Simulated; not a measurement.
# V3I: a trial structure relaxed, part 3 of 3

Where does V3I go from the start given, A15 type (Pm-3n, No. 223)?

DFT r2SCAN, scalar-relativistic, plane waves, PAW. Earlier steps stand in the parts before.

**4. The relaxation**

input.yaml

```yaml
crystal:
  lattice:
    - [4.8873952659, 0.0, 0.0]
    - [0.0, 4.8873952659, 0.0]
    - [0.0, 0.0, 4.8873952659]
  atoms:
    - { symbol: V, position: [0.0, 0.5, 0.25] }
    - { symbol: V, position: [0.0, 0.5, 0.75] }
    - { symbol: V, position: [0.25, 0.0, 0.5] }
    - { symbol: V, position: [0.75, 0.0, 0.5] }
    - { symbol: V, position: [0.5, 0.75, 0.0] }
    - { symbol: V, position: [0.5, 0.25, 0.0] }
    - { symbol: I, position: [0.0, 0.0, 0.0] }
    - { symbol: I, position: [0.5, 0.5, 0.5] }
basis:
  ecutwfc: 500
kpoints:
  mp_grid: { grid: [8, 8, 8] }
hamiltonian:
  xc: r2scan
scf:
  occupations: { method: gaussian, width: 0.1 }
output:
  forces: true
  stress: true
  eigenvalues: true
relax:
  adjacent_minimum: "off"
  f_tol: 0.01
  max_steps: 80
  cell: { stress_tol: 0.05 }
```

Started as:

```console
$ dft run input.yaml --threads 1 --pin off --max-ram 2560MiB --backend cpu --events-out ev --progress --plain --runs-dir out
```

What it wrote:

```text
Warning: RAYON_NUM_THREADS=1 ignored (pool sized by the plan → 1); use --threads N
Engine: dft, aarch64-unknown-linux-gnu
Pseudopotentials: kind: paw
Pseudopotential: V, paw, valence charge 13, recommended cutoff 500 eV (meta_gga), V.paw
Pseudopotential: I, paw, valence charge 17, recommended cutoff 500 eV (meta_gga), I.paw
Functional definition: r2SCAN
  parameter k0 = 0.174
  parameter k1 = 0.065
  parameter a1 = 4.9479
  exchange = r2scan_x(k0 = k0, k1 = k1, a1 = a1)
  correlation = r2scan_c
Crystal: 8 atoms, lattice volume = 116.743 Å³
Basis set: ecut = 500 eV, 2945 PW (Γ), exchange–correlation on 144×144×144 points (64 copies of the dense FFT grid, shifted against one another)
Bands: 68, of which v1, the nominal top of the filled ones, is band 56 counted from 1 (55 counted from 0)
Symmetry: 48 space group operations
Space group: Pm-3n (ITA 223), of the structure as read, at distance tolerance 4.9e-5 Å
k-points: 35 of 512
Non-local potential: V, projectors of the file, l = 0: 3, l = 1: 2, l = 2: 3, l = 3: 1
Non-local potential: I, projectors of the file, l = 0: 2, l = 1: 2, l = 2: 2, l = 3: 2
PAW form: soft (Blöchl's): semilocal exchange-correlation on the pseudo side does not see the compensation charge
PAW frozen core: V, regenerated for the run's functional (the file was generated under x = pbe(κ = 0.804, μ = 0.2195149727645171), c = pbe(β = 0.06672455060314922))
PAW frozen core: I, regenerated for the run's functional (the file was generated under x = pbe(κ = 0.804, μ = 0.2195149727645171), c = pbe(β = 0.06672455060314922))
PAW one-centre angular grid: V, 590 points (default); XC on 160 Gauss nodes
PAW one-centre angular grid: I, 590 points (default); XC on 160 Gauss nodes
Initial density: superposition of atomic densities (neutral atoms: chi_scale 0, normalization atom), corrected by the library's trained network
Initial wavefunctions: pseudopotential atomic-orbital guess
Functional: x = r2scan, c = r2scan; τ floored in thin density (d = 2e-4 eV/Å³)
SCF iter   1: F=—  HF=-32554.726398 eV  |F-HF|=—  |Δ(HF+E_count)|=         —  Δρ=1.67e-2  dr2=2.19e-1  dr2_τ=1.65e-1  ethr=1.77e-3  ⟨swp⟩=5.4  Hψ=8886  notcnv=0
preconditioner: auto → Kerker (q_TF=auto, 2.709 Å⁻¹)  [metal: Δε(μ)=0.066 eV  Ē_g=6.217 eV  σ=0.100 eV  W_gap=0.35  n_scr=32 (ndim 8)  ℏωp=22.8 eV  f_vac=0.000  D(μ)=7.01/eV (n_scr^D=80)]
SCF iter   2: F=—  HF=-32555.031814 eV  |F-HF|=—  |Δ(HF+E_count)|=   3.05e-1  Δρ=6.42e-3  dr2=2.24e-2  dr2_τ=2.52e-3  ethr=1.95e-4  ⟨swp⟩=2.0  Hψ=4751  notcnv=0  defer=157
SCF iter   3: F=—  HF=-32555.040010 eV  |F-HF|=—  |Δ(HF+E_count)|=   8.20e-3  Δρ=3.67e-3  dr2=7.66e-3  dr2_τ=7.42e-4  ethr=2.00e-5  ⟨swp⟩=2.9  Hψ=3760  notcnv=0  defer=157
SCF iter   4: F=—  HF=-32555.044923 eV  |F-HF|=—  |Δ(HF+E_count)|=   4.91e-3  Δρ=1.76e-3  dr2=1.97e-3  dr2_τ=1.16e-4  ethr=6.84e-6  ⟨swp⟩=2.4  Hψ=2990  notcnv=0  defer=157
SCF iter   5: F=—  HF=-32555.045621 eV  |F-HF|=—  |Δ(HF+E_count)|=   6.98e-4  Δρ=3.98e-4  dr2=1.20e-4  dr2_τ=4.90e-6  ethr=1.76e-6  ⟨swp⟩=2.0  Hψ=2975  notcnv=0  defer=157
SCF iter   6: F=—  HF=-32555.045684 eV  |F-HF|=—  |Δ(HF+E_count)|=   6.31e-5  Δρ=7.71e-5  dr2=6.41e-6  dr2_τ=4.63e-7  ethr=1.08e-7  ⟨swp⟩=2.1  Hψ=4062  notcnv=0  defer=157
SCF iter   7: F=—  HF=-32555.045681 eV  |F-HF|=—  |Δ(HF+E_count)|=   3.36e-6  Δρ=1.31e-5  dr2=2.01e-7  dr2_τ=1.04e-8  ethr=5.72e-9  ⟨swp⟩=2.2  Hψ=4115  notcnv=0  defer=157
SCF iter   8: F=-32555.045681 eV  HF=-32555.045681 eV  |F-HF|=1.01e-8  |Δ(HF+E_count)|=   2.70e-8  Δρ=4.22e-6  dr2=2.42e-8  dr2_τ=5.27e-10  ethr=8.93e-11  ⟨swp⟩=9.8  Hψ=10022  notcnv=0
SCF 1 converged in 8 iterations: F = -32555.045681 eV  dr2 = 2.42e-8
relax step   1: F+E_penalty+E_count = -32555.04568080 eV  Δ(F+E_penalty+E_count) = +0.000e0 eV  max|allowed force component| = 4.380e-17 eV/Å  Δτ_max = 0.0000 Å  P = +0.151 GPa  Ω = 116.743 Å³  (8 SCF iters, dr2 threshold 1.00e-7 eV, accepted)
Crystal: 8 atoms, lattice volume = 116.896 Å³
Initial density: handed on by an earlier stage of this run
Initial wavefunctions: those handed on with the density
iter 1 solved again at ethr=5.78e-8 eV; its pass at ethr=3.10e-3 eV (dr2=6.47e-5 eV) is discarded
SCF iter   1: F=—  HF=-32555.045491 eV  |F-HF|=—  |Δ(HF+E_count)|=         —  Δρ=1.68e-4  dr2=7.52e-5  dr2_τ=1.55e-4  ethr=5.78e-8  ⟨swp⟩=2.0  Hψ=11132  notcnv=0
preconditioner: auto → Kerker (q_TF=auto, 2.709 Å⁻¹)  [metal: Δε(μ)=0.034 eV  Ē_g=6.123 eV  σ=0.100 eV  W_gap=0.19  n_scr=32 (ndim 8)  ℏωp=22.8 eV  f_vac=0.000  D(μ)=7.19/eV (n_scr^D=80)]
SCF iter   2: F=—  HF=-32555.045693 eV  |F-HF|=—  |Δ(HF+E_count)|=   2.02e-4  Δρ=8.42e-5  dr2=1.95e-5  dr2_τ=1.22e-7  ethr=5.78e-8  ⟨swp⟩=2.0  Hψ=4285  notcnv=0
SCF iter   3: F=—  HF=-32555.045656 eV  |F-HF|=—  |Δ(HF+E_count)|=   3.68e-5  Δρ=3.03e-5  dr2=1.71e-6  dr2_τ=2.23e-8  ethr=1.74e-8  ⟨swp⟩=2.0  Hψ=3115  notcnv=0
SCF iter   4: F=—  HF=-32555.045656 eV  |F-HF|=—  |Δ(HF+E_count)|=   3.93e-7  Δρ=1.24e-5  dr2=1.30e-7  dr2_τ=1.59e-8  ethr=1.53e-9  ⟨swp⟩=2.0  Hψ=3801  notcnv=0
SCF iter   5: F=-32555.045656 eV  HF=-32555.045656 eV  |F-HF|=1.78e-8  |Δ(HF+E_count)|=   4.21e-8  Δρ=5.48e-6  dr2=2.84e-8  dr2_τ=1.11e-9  ethr=5.10e-11  ⟨swp⟩=6.3  Hψ=9662  notcnv=0
SCF 2 converged in 5 iterations: F = -32555.045656 eV  dr2 = 2.84e-8
relax step   2: F+E_penalty+E_count = -32555.04565558 eV  Δ(F+E_penalty+E_count) = +2.523e-5 eV  max|allowed force component| = 6.596e-17 eV/Å  Δτ_max = 0.0000 Å  P = -0.064 GPa  Ω = 116.896 Å³  energy of the carried Pulay correction = -6.629e-5 eV  (5 SCF iters, dr2 threshold 5.71e-8 eV, accepted)
Crystal: 8 atoms, lattice volume = 116.850 Å³
iter 1 solved again at ethr=5.38e-9 eV; its pass at ethr=3.10e-3 eV (dr2=6.03e-6 eV) is discarded
SCF iter   1: F=—  HF=-32555.045669 eV  |F-HF|=—  |Δ(HF+E_count)|=         —  Δρ=5.24e-5  dr2=7.01e-6  dr2_τ=1.40e-5  ethr=5.38e-9  ⟨swp⟩=2.1  Hψ=11104  notcnv=0
preconditioner: auto → Kerker (q_TF=auto, 2.709 Å⁻¹)  [metal: Δε(μ)=0.033 eV  Ē_g=6.123 eV  σ=0.100 eV  W_gap=0.18  n_scr=32 (ndim 8)  ℏωp=22.8 eV  f_vac=0.000  D(μ)=7.19/eV (n_scr^D=80)]
SCF iter   2: F=—  HF=-32555.045685 eV  |F-HF|=—  |Δ(HF+E_count)|=   1.59e-5  Δρ=2.48e-5  dr2=1.66e-6  dr2_τ=1.26e-8  ethr=5.38e-9  ⟨swp⟩=2.5  Hψ=4350  notcnv=0
SCF iter   3: F=—  HF=-32555.045685 eV  |F-HF|=—  |Δ(HF+E_count)|=   4.18e-7  Δρ=8.80e-6  dr2=1.66e-7  dr2_τ=2.19e-9  ethr=1.48e-9  ⟨swp⟩=2.0  Hψ=3109  notcnv=0
SCF iter   4: F=-32555.045685 eV  HF=-32555.045685 eV  |F-HF|=3.92e-9  |Δ(HF+E_count)|=   4.32e-8  Δρ=2.04e-6  dr2=2.93e-9  dr2_τ=5.28e-10  ethr=9.22e-12  ⟨swp⟩=3.7  Hψ=9173  notcnv=0
SCF 3 converged in 4 iterations: F = -32555.045685 eV  dr2 = 2.93e-9
relax step   3: F+E_penalty+E_count = -32555.04568456 eV  Δ(F+E_penalty+E_count) = -2.899e-5 eV  max|allowed force component| = 1.063e-16 eV/Å  Δτ_max = 0.0000 Å  P = -0.000 GPa  Ω = 116.850 Å³  energy of the carried Pulay correction = -4.651e-5 eV  (4 SCF iters, dr2 threshold 1.03e-8 eV, accepted)
Initial wavefunctions: pseudopotential atomic-orbital guess (no wavefunctions were taken with the density)
iter 1 solved again at ethr=6.69e-8 eV; its pass at ethr=3.10e-3 eV (dr2=7.50e-5 eV) is discarded
SCF iter   1: F=—  HF=-32555.045717 eV  |F-HF|=—  |Δ(HF+E_count)|=         —  Δρ=2.38e-6  dr2=2.90e-9  dr2_τ=1.66e-9  ethr=6.69e-8  ⟨swp⟩=3.8  Hψ=15376  notcnv=0
eigensolver tolerance schedule: the retry pair's looser diagonalisation over-reported the residual by 25843.79 of it (diagonalisation noise at 1.26 of the residual, at the tolerance the schedule requests for it); recorded, not acted on — ethr = c·dr2/N_el stays at c = 1.0e-1
SCF iter   2: F=—  HF=-32555.045711 eV  |F-HF|=—  |Δ(HF+E_count)|=   5.30e-6  Δρ=9.08e-7  dr2=5.22e-10  dr2_τ=2.41e-10  ethr=2.59e-12  ⟨swp⟩=3.8  Hψ=5899  notcnv=0
SCF iter   3: F=—  HF=-32555.045711 eV  |F-HF|=—  |Δ(HF+E_count)|=  4.18e-10  Δρ=4.21e-7  dr2=1.70e-10  dr2_τ=1.78e-11  ethr=1.00e-12  ⟨swp⟩=1.0  Hψ=2382  notcnv=0
SCF iter   4: F=-32555.045711 eV  HF=-32555.045711 eV  |F-HF|=1.09e-11  |Δ(HF+E_count)|=  5.46e-11  Δρ=1.16e-7  dr2=1.23e-11  dr2_τ=1.10e-12  ethr=1.00e-12  ⟨swp⟩=6.7  Hψ=9230  notcnv=0
SCF 4 converged in 4 iterations: F = -32555.045711 eV  dr2 = 1.23e-11
relax step   4: F+E_penalty+E_count = -32555.04571139 eV  Δ(F+E_penalty+E_count) = -2.683e-5 eV  max|allowed force component| = 1.282e-16 eV/Å  Δτ_max = 0.0000 Å  P = -0.000 GPa  Ω = 116.850 Å³  stress off target by 2.30e-5 GPa  SCF on the basis re-selected at this cell (its energy is not comparable with the rows above)  (4 SCF iters)
basis re-selected at this cell: Δ(F+E_penalty+E_count) = -2.683e-5 eV, ΔP = +0.000 GPa vs the last step (what re-selecting the basis moved, of the pressure what is left beyond the Pulay correction that the steps carried, after the strain that the cell walked since its last selection, with what the two solves' SCF thresholds leave and, on support functions, any second-order correction that the steps lacked; it is no measure of the basis error at this ecutwfc). This SCF's stress stands 2.30e-5 GPa from its target on what of the cell is left free (relax.cell.stress_tol is 5.00e-2 GPa) and its largest allowed force component is 1.28e-16 eV/Å (relax.f_tol is 1.00e-2 eV/Å): within both
SCF converged after 4 iterations
Free energy (F): -32555.045711 eV
Harris-Foulkes:  -32555.045711 eV  (|F-HF|=1.09e-11)
Internal energy: -32555.009784 eV  (E = F + TS)
E sigma→0 (E₀):  -32555.027747 eV
Entropy (-TS):   -0.035928 eV (-4.491 meV/atom)
Fermi energy:    19.089347 eV
--- Per-component energies (eV) ---
  E_band       = -1299.460039
  E_kinetic    = 2418.736701
  E_local      = -7518.561597  (includes V_loc(G=0)·N_el)
  E_nonlocal   = -439.721556
  E_hartree    = 3824.959436
  E_xc         = -1005.867312
  E_vxc        = -1392.391343  (∫ρ·V_xc dr)
  E_paw        = -16420.904924  (= ΣΔE_a)
  E_vpaw       = -2107.996630  (= ΣTr[D̂ρ^β])
  E_aug_tail   = 0.000913  (compensation charges beyond the density's cutoff)
  E_vtau       = 90.554352  (kinetic-family band-sum trace: ∫τ·v_τ [+ j·A + Jᵃ·Aᵃ] dr)
  E_ewald      = -13412.202864
  E_core_change = -1.448579  (= ΣΔE_core)
  E_smearing   = -0.035928  (= −TS)
  E_closure    = 0.000000  (closes the sum)
  Σ components = -32555.045711   (vs F -32555.045711, Δ=0.00e0)
--- Forces (eV/Å), atoms counted from 1 ---
  atom   1  V     -0.00000000    -0.00000000    -0.00000000
  atom   2  V      0.00000000     0.00000000    -0.00000000
  atom   3  V      0.00000000    -0.00000000     0.00000000
  atom   4  V     -0.00000000     0.00000000    -0.00000000
  atom   5  V      0.00000000     0.00000000     0.00000000
  atom   6  V     -0.00000000    -0.00000000    -0.00000000
  atom   7  I     -0.00000000     0.00000000     0.00000000
  atom   8  I     -0.00000000     0.00000000     0.00000000
  max |Σ_I F_I| component: 8.44e-17 eV/Å
--- Stress (GPa, compression-positive) ---
       -0.000023      -0.000000      -0.000000
       -0.000000      -0.000023      -0.000000
       -0.000000      -0.000000      -0.000023
  P = ⅓ Tr σ = -0.0000 GPa (-0.000 kbar)
--- Band table (eV; the first three rows and the last of 35) ---
  k-point 0: bands = ["-47.8939", "-47.8424", "-47.8424", "-47.6902", "-47.6902", "-47.6902", "-30.5312", "-30.5312", "-30.5292", "-30.5292", "-30.5261", "-30.5261", "-30.5261", "-30.5246", "-30.5246", "-30.5246", "-21.0309", "-21.0309", "-20.9470", "-20.7673", "-20.7673", "-20.7673", "-20.5439", "-20.5439", "-20.5439", "-20.5382", "-20.5382", "-20.5382", "-20.4781", "-20.4781", "-20.4781", "-19.9252", "-19.9252", "-19.9252", "1.3293", "2.2014", "10.9142", "10.9142", "10.9142", "11.7865", "11.7865", "11.7865", "15.4147", "15.4147", "16.0718", "16.1993", "16.1993", "16.1993", "17.0440", "17.2051", "17.2051", "17.2051", "18.1032", "18.1032", "18.2280", "20.1151", "20.1151", "20.1151", "20.2200", "20.2200", "20.6999", "20.7445", "20.7445", "21.0994", "21.0994", "21.0994", "21.1765", "21.1765"]
  k-point 1: bands = ["-47.8906", "-47.8438", "-47.8380", "-47.6966", "-47.6902", "-47.6902", "-30.5312", "-30.5311", "-30.5293", "-30.5293", "-30.5261", "-30.5260", "-30.5260", "-30.5246", "-30.5245", "-30.5245", "-21.0304", "-21.0117", "-20.9322", "-20.7657", "-20.7657", "-20.7556", "-20.5622", "-20.5622", "-20.5455", "-20.5415", "-20.5187", "-20.5187", "-20.4813", "-20.4813", "-20.4806", "-19.9680", "-19.9252", "-19.9252", "1.3769", "2.1853", "10.8441", "10.9551", "10.9551", "11.5846", "11.7775", "11.7775", "15.3982", "15.5741", "16.2223", "16.2223", "16.2503", "16.3205", "17.0583", "17.1962", "17.1962", "17.2094", "18.0825", "18.0878", "18.4218", "19.6898", "20.0598", "20.0598", "20.2246", "20.2384", "20.6433", "20.6734", "20.6874", "20.9727", "20.9727", "21.0834", "21.0834", "21.1769"]
  k-point 2: bands = ["-47.8824", "-47.8480", "-47.8244", "-47.7147", "-47.6902", "-47.6902", "-30.5311", "-30.5310", "-30.5296", "-30.5296", "-30.5259", "-30.5257", "-30.5257", "-30.5248", "-30.5245", "-30.5245", "-21.0285", "-21.0016", "-20.8420", "-20.7622", "-20.7622", "-20.7251", "-20.5776", "-20.5776", "-20.5668", "-20.5344", "-20.5010", "-20.5010", "-20.4884", "-20.4884", "-20.4878", "-20.0892", "-19.9252", "-19.9252", "1.5078", "2.1317", "10.6816", "11.0589", "11.0589", "11.1586", "11.7540", "11.7540", "15.4925", "15.9825", "16.2793", "16.2793", "16.5500", "16.5518", "17.0968", "17.1551", "17.1551", "17.2167", "17.9176", "17.9964", "19.0158", "19.1555", "19.9448", "19.9448", "20.0996", "20.2597", "20.4826", "20.5542", "20.5600", "20.7116", "20.7116", "20.9854", "20.9854", "21.2619"]
  k-point 34: bands = ["-47.7755", "-47.7755", "-47.7755", "-47.7755", "-47.7755", "-47.7755", "-30.5311", "-30.5311", "-30.5311", "-30.5311", "-30.5243", "-30.5243", "-30.5243", "-30.5243", "-30.5243", "-30.5243", "-20.7349", "-20.7349", "-20.6150", "-20.6150", "-20.6150", "-20.6150", "-20.6150", "-20.6150", "-20.5129", "-20.5129", "-20.5129", "-20.5129", "-20.4431", "-20.4431", "-20.4431", "-20.4431", "-20.4431", "-20.4431", "2.1222", "2.1222", "10.9615", "10.9615", "10.9615", "10.9615", "10.9615", "10.9615", "16.6398", "16.6398", "16.6398", "16.6398", "16.6398", "16.6398", "17.9767", "17.9767", "17.9767", "17.9767", "17.9767", "17.9767", "18.1147", "18.1147", "18.1147", "18.1147", "20.1067", "20.1067", "20.1067", "20.1067", "20.1067", "20.1067", "20.5146", "20.5146", "20.5146", "20.5146"]
--- Relaxed structure (3 steps of the walk, 3 accepted, 1 SCFs on fresh bases) ---
  F+E_penalty+E_count = -32555.04571139 eV   max|allowed force component| = 1.282e-16 eV/Å   (the final SCF, on the basis selected at the relaxed cell)
  cell:  # Å, volume = 116.8503 Å³
    - [4.888886716281553, -7.272391717087218e-35, -8.024708101613482e-36]
    - [-1.048227495773261e-34, 4.888886716281553, 4.012354050806741e-36]
    - [-8.024708101613482e-36, 4.012354050806741e-36, 4.888886716281553]
  atoms:
    - { symbol: V, position: [-2.745083654475912e-35, 0.5, 0.25] }
    - { symbol: V, position: [-2.3346038556757752e-35, 0.5, 0.75] }
    - { symbol: V, position: [0.25, -1.2878803687354275e-35, 0.5] }
    - { symbol: V, position: [0.75, -3.176087443216053e-35, 0.5] }
    - { symbol: V, position: [0.5, 0.75, 2.8733585916009536e-36] }
    - { symbol: V, position: [0.5, 0.25, -2.0523989940006808e-36] }
    - { symbol: I, position: [2.221721911005738e-35, -4.2587279125514134e-36, -4.104797988001363e-36] }
    - { symbol: I, position: [0.5, 0.5, 0.5] }
```

Wall time 1.8 min (1 thread of Arm Neoverse V2, shared host); peak memory 0.72 GiB.

Step by step:

| step | E - E(step 1) (eV/cell) | largest force component (eV/Å) | pressure (GPa) | volume (Å³) |
| --- | --- | --- | --- | --- |
| 1 | 0.0000 | 0.0000 | 0.15 | 116.74 |
| 2 | 0.0000 | 0.0000 | -0.06 | 116.90 |
| 3 | 0.0000 | 0.0000 | 0.00 | 116.85 |
| 4 | 0.0000 | 0.0000 | 0.00 | 116.85 |

Step 1 is the start. Step 4 repeats the geometry before it on a plane-wave basis chosen anew for that cell, so its energy need not be comparable with the rows above.

|  | before | after | change |
| --- | --- | --- | --- |
| a (Å) | 4.887 | 4.889 | 0.0 % |
| b (Å) | 4.887 | 4.889 | 0.0 % |
| c (Å) | 4.887 | 4.889 | 0.0 % |
| volume (Å³/atom) | 14.59 | 14.61 | +0.1 % |
| shortest distance (Å) | 2.444 | 2.444 | 0.0 % |
| space group (0.01 Å) | Pm-3n | Pm-3n | same |

Forces and stress were held to the start's 48 operations: a distortion of lower symmetry was not tested.

**5. Results**

What follows sums up all 3 parts. Changes of volume or cell count from the first structure of part 1.

Formation energies count from the elements, computed with the same settings in runs not shown here.

| quantity | value |
| --- | --- |
| cell | a = 4.889 Å, b = 4.889 Å, c = 4.889 Å, α = 90.00°, β = 90.00°, γ = 90.00° |
| space group | Pm-3n (No. 223) |
| volume | 14.61 Å³/atom |
| gap on the mesh | none (metal) |
| formation energy from the elements | +0.427 eV/atom |

The space group stayed Pm-3n, and from the first guess the volume went from 21.04 to 14.61 Å³/atom. The formation energy of +0.43 eV/atom is positive, so the elements lie lower than this structure; another structure of the compound can lie lower. Other magnetic orders or occupations could lie lower; they were not searched in full. The runs treat I without spin-orbit coupling.
